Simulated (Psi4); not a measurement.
**SnO (tin(ii) oxide) at B3LYP/def2-SVP (core potential, sweep point 1)**

Aim: the vertical ionisation energy of SnO (tin(ii) oxide) at B3LYP/def2-SVP (core potential, sweep point 1), from 2 runs. Input form: a Python script.

Program for the calculation: Psi4 1.11.

## 1. Starting point

SnO has 2 atoms, charge 0, and is taken as a singlet. As SMILES, `[O]=[Sn]`. The shape comes from GFN2-xTB, which is rough for such elements, and wasn't checked as a minimum.

Bond lengths: O1–Sn2 1.804 Å.

## 2. The energy at B3LYP/def2-SVP (core potential, sweep point 1)

Input file calc.py:

```python
import psi4

psi4.set_memory('1600 MB')
psi4.set_num_threads(1)
psi4.core.set_output_file('run.log', False)

m = psi4.geometry("""
0 1
O      0.000000     0.000000     0.000000
Sn     0.000000     0.000000     1.803580
units angstrom
symmetry c1
""")

psi4.set_options({
    'basis': 'def2-SVP',
    'reference': 'rks',
    'puream': True,
    'scf_type': 'pk',
    'dft_radial_points': 99,
    'dft_spherical_points': 590,
})

e = psi4.energy("B3LYP", molecule=m)
print(f'total energy {e:.8f} hartree = {e * 27.211386:.5f} eV')
```

Command:

```bash
python calc.py
```

run.log, cut to the lines that bear on the results:

```text
[...]
    !!!  WARNING: ECP capability is in beta. Please check occupations closely.  !!!
[...]
  Running in c1 symmetry.
[...]
  Nuclear repulsion =   51.639067342685109
[...]
  Multiplicity = 1
[...]
  Nalpha       = 15
  Nbeta        = 15
[...]
    Number of basis functions: 40
[...]
   @RKS iter   1:  -289.03197496362668   -1.18392e+00   2.50063e-02 ADIIS/DIIS
[...]
   @RKS iter   9:  -289.51561112729331   -1.03849e-07   6.60448e-07 DIIS
[...]
    Orbital Energies [Eh]
    ---------------------
    Doubly Occupied:
       1A    -19.098787     2A     -5.107605     3A     -3.451540
       4A     -3.451540     5A     -3.441669     6A     -1.052088
       7A     -1.034917     8A     -1.034917     9A     -1.027127
      10A     -1.027127    11A     -0.839291    12A     -0.425924
      13A     -0.280125    14A     -0.280125    15A     -0.270218
[...]
  @RKS Final Energy:  -289.51561112729331
   => Energetics <=
    Nuclear Repulsion Energy =             51.6390673426851095
    One-Electron Energy =                -583.3258938093869119
    Two-Electron Energy =                 263.8142799057392267
    DFT Exchange-Correlation Energy =     -21.6430645663306862
    Empirical Dispersion Energy =           0.0000000000000000
    VV10 Nonlocal Energy =                  0.0000000000000000
    Total Energy =                       -289.5156111272933117
[...]
 Multipole Moments:
 ------------------------------------------------------------------------------------
     Multipole            Electronic (a.u.)      Nuclear  (a.u.)        Total (a.u.)
 ------------------------------------------------------------------------------------
 L = 1.  Multiply by 2.5417464519 to convert [e a0] to [Debye]
 Dipole X            :          0.0000001            0.0000000            0.0000001
 Dipole Y            :          0.0000000            0.0000000            0.0000000
 Dipole Z            :         16.6792337          -15.2317011            1.4475326
 Magnitude           :                                                    1.4475326
[...]
```

The script printed:

```text
total energy -289.51561113 hartree = -7878.12105 eV
```

Wall time 4.5 s (1 thread of Intel Xeon Platinum 8259CL at 2.50GHz (Skylake/Cascade Lake), shared host); peak memory 0.32 GiB.

## 3. The doublet cation at the same level

Input file run.py:

```python
import psi4

psi4.set_memory('1600 MB')
psi4.set_num_threads(1)
psi4.set_output_file('osn.out', False)

m = psi4.geometry("""
1 2
O      0.000000     0.000000     0.000000
Sn     0.000000     0.000000     1.803580
units angstrom
symmetry c1
""")

options = {'basis': 'def2-SVP', 'reference': 'uks', 'puream': True, 'scf_type': 'pk', 'dft_radial_points': 99, 'dft_spherical_points': 590, 'maxiter': 150}
psi4.set_options(options)

e_tot, wfn = psi4.energy('b3lyp', molecule=m, return_wfn=True)
print('E =', round(e_tot, 9))
```

Command:

```bash
python run.py
```

osn.out, cut to the lines that bear on the results:

```text
[...]
    !!!  WARNING: ECP capability is in beta. Please check occupations closely.  !!!
[...]
  Running in c1 symmetry.
[...]
  Nuclear repulsion =   51.639067342685109
[...]
  Multiplicity = 2
[...]
  Nalpha       = 15
  Nbeta        = 14
[...]
    Number of basis functions: 40
[...]
   @UKS iter   1:  -288.69426747955151   -8.46217e-01   2.27080e-02 ADIIS/DIIS
[...]
   @UKS iter  11:  -289.15310428828826   -1.03906e-08   7.66871e-07 DIIS
[...]
   @S^2 Observed:                7.617545584E-01
[...]
    Orbital Energies [Eh]
    ---------------------
    Alpha Occupied:
       1A    -19.431032     2A     -5.422568     3A     -3.763181
       4A     -3.763181     5A     -3.762900     6A     -1.376267
       7A     -1.343230     8A     -1.343230     9A     -1.343090
      10A     -1.343090    11A     -1.170911    12A     -0.743618
      13A     -0.602086    14A     -0.588268    15A     -0.588268
    Alpha Virtual:
      16A     -0.342293    17A     -0.342293    18A     -0.222118
      19A     -0.075935    20A      0.012677    21A      0.012677
      22A      0.056895    23A      0.074447    24A      0.074447
      25A      0.126898    26A      0.126898    27A      0.268999
[...]
  @UKS Final Energy:  -289.15310428828826
   => Energetics <=
    Nuclear Repulsion Energy =             51.6390673426851095
    One-Electron Energy =                -574.0365056590123913
    Two-Electron Energy =                 254.6604156144942976
    DFT Exchange-Correlation Energy =     -21.4160815864553520
    Empirical Dispersion Energy =           0.0000000000000000
    VV10 Nonlocal Energy =                  0.0000000000000000
    Total Energy =                       -289.1531042882882616
[...]
 Multipole Moments:
 ------------------------------------------------------------------------------------
     Multipole            Electronic (a.u.)      Nuclear  (a.u.)        Total (a.u.)
 ------------------------------------------------------------------------------------
 L = 1.  Multiply by 2.5417464519 to convert [e a0] to [Debye]
 Dipole X            :          0.0000096            0.0000000            0.0000096
 Dipole Y            :          0.0000019            0.0000000            0.0000019
 Dipole Z            :         16.4712046          -15.2317011            1.2395035
 Magnitude           :                                                    1.2395035
[...]
```

The script printed:

```text
E = -289.153104288
```

Run time: 6.3 s. Hardware: 1 thread of Intel Xeon Platinum 8259CL at 2.50GHz (Skylake/Cascade Lake), shared host; peak memory 0.33 GiB.

## 4. Summary of results

Level: B3LYP/def2-SVP (core potential, sweep point 1).

| quantity | value |
| --- | --- |
| singlet SnO: total energy | -289.51561 Eh |
| singlet SnO: dipole moment | 3.68 D |
| singlet SnO: HOMO energy | -7.35 eV |
| singlet SnO: LUMO energy | -2.25 eV |
| singlet SnO: HOMO–LUMO gap | 5.10 eV |
| doublet cation: total energy | -289.15310 Eh |
| doublet cation: HOMO energy (highest over α and β) | -15.37 eV |
| doublet cation: LUMO energy (lowest over α and β) | -12.44 eV |
| doublet cation: ⟨S²⟩ | 0.762 |
| vertical ionisation energy (to the doublet cation) | 9.864 eV |

Removing an electron at fixed nuclei costs 9.86 eV (952 kJ/mol). The negative HOMO energy of the first species, 7.35 eV, lies 2.51 eV below that difference.
